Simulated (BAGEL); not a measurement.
# C3H3BF+ (SMILES Bc1c[c+]1F) at PBE0/6-31G(d) (density fitting with qzvpp-jkfit, spherical functions)

Aim: the energy change on altering one bond length of C3H3BF+ at PBE0/6-31G* (density fitting with qzvpp-jkfit, spherical functions), from 2 runs. 

The calculation is run with BAGEL 1.2.2.

4 further runs of the same task are left out: 4 that didn't finish.

## Step 1: The system as given

C3H3BF+ has 8 atoms, charge +1, and is taken as a singlet. As SMILES, `Bc1c[c+]1F`. Geometry: relaxed at GFN2-xTB.

Bond lengths: B1–C2 1.482 Å, C2–C3 1.419 Å, C2–C4 1.416 Å, C3–C4 1.346 Å, C4–F5 1.262 Å, B1–H6 1.166 Å, B1–H7 1.166 Å, C3–H8 1.071 Å. Some angles: B1–C2–C3 153.2°, B1–C2–C4 150.1°, C3–C2–C4 56.7°, C2–C3–C4 61.5°, C2–C4–C3 61.7°, C2–C4–F5 146.0°, C3–C4–F5 152.3°, C2–B1–H6 120.0°, C2–B1–H7 120.3°, C2–C3–H8 146.4°.

## Step 2: A single-point energy at PBE0/6-31G(d) (density fitting with qzvpp-jkfit, spherical functions)

The input, dft.json:

```json
{ "bagel": [

{
  "title": "molecule",
  "basis": "6-31gs.json",
  "df_basis": "qzvpp-jkfit",
  "angstrom": true,
  "geometry": [
    { "atom": "B", "xyz": [    0.004250,    1.482660,    0.413830 ] },
    { "atom": "C", "xyz": [   -0.011210,    0.044930,    0.054350 ] },
    { "atom": "C", "xyz": [   -0.185550,   -1.331940,    0.348170 ] },
    { "atom": "C", "xyz": [    0.155610,   -0.981870,   -0.906170 ] },
    { "atom": "F", "xyz": [    0.437240,   -1.256610,   -2.105050 ] },
    { "atom": "H", "xyz": [    0.989310,    1.979300,    0.791070 ] },
    { "atom": "H", "xyz": [   -0.963150,    2.124930,    0.309800 ] },
    { "atom": "H", "xyz": [   -0.426500,   -2.061420,    1.093990 ] }
  ]
},
{ "title": "ks", "xc_func": "pbe0", "charge": 1 },
{ "title": "print", "file": "orbitals.molden", "orbitals": true }

]}
```

The basis set 6-31G* is read from a file made from the Basis Set Exchange's data (not shown).

Run with:

```
$ BAGEL_NUM_THREADS=1 BAGEL dft.json > dft.out
```

The log of the run:

```text
* using 1 threads per process

  ===============================================================
  ===============================================================

  *** Geometry ***

  { "atom" : "B", "xyz" : [      0.008031,      2.801821,      0.782025 ] },
  { "atom" : "C", "xyz" : [     -0.021184,      0.084905,      0.102707 ] },
  { "atom" : "C", "xyz" : [     -0.350639,     -2.517002,      0.657946 ] },
  { "atom" : "C", "xyz" : [      0.294060,     -1.855465,     -1.712413 ] },
  { "atom" : "F", "xyz" : [      0.826264,     -2.374649,     -3.977968 ] },
  { "atom" : "H", "xyz" : [      1.869525,      3.740335,      1.494906 ] },
  { "atom" : "H", "xyz" : [     -1.820090,      4.015536,      0.585437 ] },
  { "atom" : "H", "xyz" : [     -0.805968,     -3.895519,      2.067341 ] },

  Number of auxiliary basis functions:      431

  Since a DF basis is specified, we compute 2- and 3-index integrals:
    o Being stored without compression. Storage requirement is 0.020 GB

  Number of basis functions:       76
  Number of electrons      :       35

    * METHOD: MOLECULE                             0.25

  *** Kohn-Sham DFT ***

    * Removing 14446 points whose weight is below 1.00e-10
    * Grid points: 104802

  === Nuclear Repulsion ===
   135.8441607919

       - DIIS with orbital gradients will be used.

  === KS iteration (pbe0 / 6-31gs.json) ===
      0       -205.93146731          0.15462206           0.65
      1       -165.09611988          0.16628317           0.40
      2       -155.01795876          0.23486286           0.36
      3       -224.60210326          0.12417260           0.38
      4       -232.29410711          0.09209499           0.34
      5       -239.68035408          0.03503077           0.37
      6       -239.94841686          0.02370821           0.34
      7       -240.10248694          0.00807709           0.33
      8       -240.12687427          0.00113144           0.34
      9       -240.12719221          0.00081002           0.34
     10       -240.12732704          0.00053402           0.34
     11       -240.12743232          0.00003857           0.34
     12       -240.12743251          0.00003201           0.34
     13       -240.12743280          0.00001372           0.35
     14       -240.12743286          0.00000218           0.33
     15       -240.12743286          0.00000111           0.34
     16       -240.12743286          0.00000029           0.33
     17       -240.12743286          0.00000014           0.34
     18       -240.12743286          0.00000006           0.33
     19       -240.12743286          0.00000002           0.32
     20       -240.12743286          0.00000002           0.33
     21       -240.12743286          0.00000000           0.43
    * SCF iteration converged.

    * Permanent dipole moment:
           (    0.255246,    -0.010807,    -1.017333) a.u.

    * METHOD: KS                                   8.75

    * METHOD: PRINT                                0.01

  ===============================================================
```

Run time: 9.6 s. Hardware: 1 thread of Intel Xeon Platinum 8488C (Sapphire Rapids), shared host; peak memory 0.37 GiB.

## Step 3: The distorted shape at the same level

The input, input.json:

```json
{ "bagel": [

{
  "title": "molecule",
  "basis": "6-31gs.json",
  "df_basis": "qzvpp-jkfit",
  "angstrom": true,
  "geometry": [
    { "atom": "B", "xyz": [    0.487976,    1.161508,    0.465848 ] },
    { "atom": "C", "xyz": [    0.472516,   -0.276222,    0.106368 ] },
    { "atom": "C", "xyz": [    0.298176,   -1.653092,    0.400188 ] },
    { "atom": "C", "xyz": [    0.639336,   -1.303022,   -0.854152 ] },
    { "atom": "F", "xyz": [    0.920966,   -1.577762,   -2.053032 ] },
    { "atom": "H", "xyz": [    1.473036,    1.658148,    0.843088 ] },
    { "atom": "H", "xyz": [   -0.963150,    2.124930,    0.309800 ] },
    { "atom": "H", "xyz": [    0.057226,   -2.382572,    1.146008 ] }
  ]
},
{ "title": "ks", "xc_func": "pbe0", "charge": 1 },
{ "title": "print", "file": "orbitals.molden", "orbitals": true }

]}
```

The basis set 6-31G* is read from a file made from the Basis Set Exchange's data (not shown).

Run with:

```
$ BAGEL_NUM_THREADS=1 BAGEL input.json > input.out
```

The log of the run:

```text
* using 1 threads per process

  ===============================================================
  ===============================================================

  *** Geometry ***

  { "atom" : "B", "xyz" : [      0.922141,      2.194932,      0.880325 ] },
  { "atom" : "C", "xyz" : [      0.892926,     -0.521984,      0.201006 ] },
  { "atom" : "C", "xyz" : [      0.563471,     -3.123891,      0.756246 ] },
  { "atom" : "C", "xyz" : [      1.208170,     -2.462355,     -1.614113 ] },
  { "atom" : "F", "xyz" : [      1.740374,     -2.981538,     -3.879668 ] },
  { "atom" : "H", "xyz" : [      2.783635,      3.133446,      1.593205 ] },
  { "atom" : "H", "xyz" : [     -1.820090,      4.015536,      0.585437 ] },
  { "atom" : "H", "xyz" : [      0.108141,     -4.502409,      2.165641 ] },

  Number of auxiliary basis functions:      431

  Since a DF basis is specified, we compute 2- and 3-index integrals:
    o Being stored without compression. Storage requirement is 0.020 GB

  Number of basis functions:       76
  Number of electrons      :       35

    * METHOD: MOLECULE                             0.34

  *** Kohn-Sham DFT ***

    * Removing 13913 points whose weight is below 1.00e-10
    * Grid points: 105335

  === Nuclear Repulsion ===
   134.4865750909

       - DIIS with orbital gradients will be used.

  === KS iteration (pbe0 / 6-31gs.json) ===
      0       -206.34394784          0.15456488           0.71
      1       -167.38050364          0.15172769           0.47
      2       -155.91714798          0.23362788           0.40
      3       -220.60436904          0.13958285           0.34
      4       -231.08100775          0.09846698           0.34
      5       -232.66318285          0.08819746           0.36
      6       -239.28706754          0.03986506           0.36
      7       -233.86569922          0.11244613           0.37
      8       -239.98202844          0.01480380           0.38
      9       -240.01066698          0.01199931           0.44
     10       -240.05949952          0.00267835           0.46
     11       -240.06178664          0.00199662           0.48
     12       -240.06307876          0.00079129           0.49
     13       -240.06329648          0.00012079           0.44
     14       -240.06330386          0.00001664           0.35
     15       -240.06330394          0.00000618           0.35
     16       -240.06330395          0.00000315           0.32
     17       -240.06330396          0.00000095           0.32
     18       -240.06330396          0.00000047           0.33
     19       -240.06330396          0.00000019           0.34
     20       -240.06330396          0.00000004           0.36
     21       -240.06330396          0.00000001           0.39
     22       -240.06330396          0.00000000           0.37
    * SCF iteration converged.

    * Permanent dipole moment:
           (    0.250602,    -0.085150,    -1.034900) a.u.

    * METHOD: KS                                   9.91

    * METHOD: PRINT                                0.01

  ===============================================================
```

Run time: 11 s. Hardware: 1 thread of Intel Xeon Platinum 8488C (Sapphire Rapids), shared host; peak memory 0.36 GiB.

## Step 4: What came out

At PBE0/6-31G* (density fitting with qzvpp-jkfit, spherical functions):

| quantity | value |
| --- | --- |
| first shape: total energy | -240.12743 Eh |
| first shape: HOMO energy | -15.50 eV |
| first shape: LUMO energy | -7.63 eV |
| first shape: HOMO–LUMO gap | 7.87 eV |
| distorted shape: total energy | -240.06330 Eh |
| distorted shape: HOMO energy | -13.97 eV |
| distorted shape: LUMO energy | -7.91 eV |
| distorted shape: HOMO–LUMO gap | 6.06 eV |
| energy change with the B1–H7 bond stretched from 1.166 to 1.749 Å | 1.745 eV |

What this shows: With the B1–H7 bond stretched from 1.166 to 1.749 Å the energy rises by 1.75 eV (168 kJ/mol). The first shape isn't relaxed at this level, so the change isn't measured from a minimum.
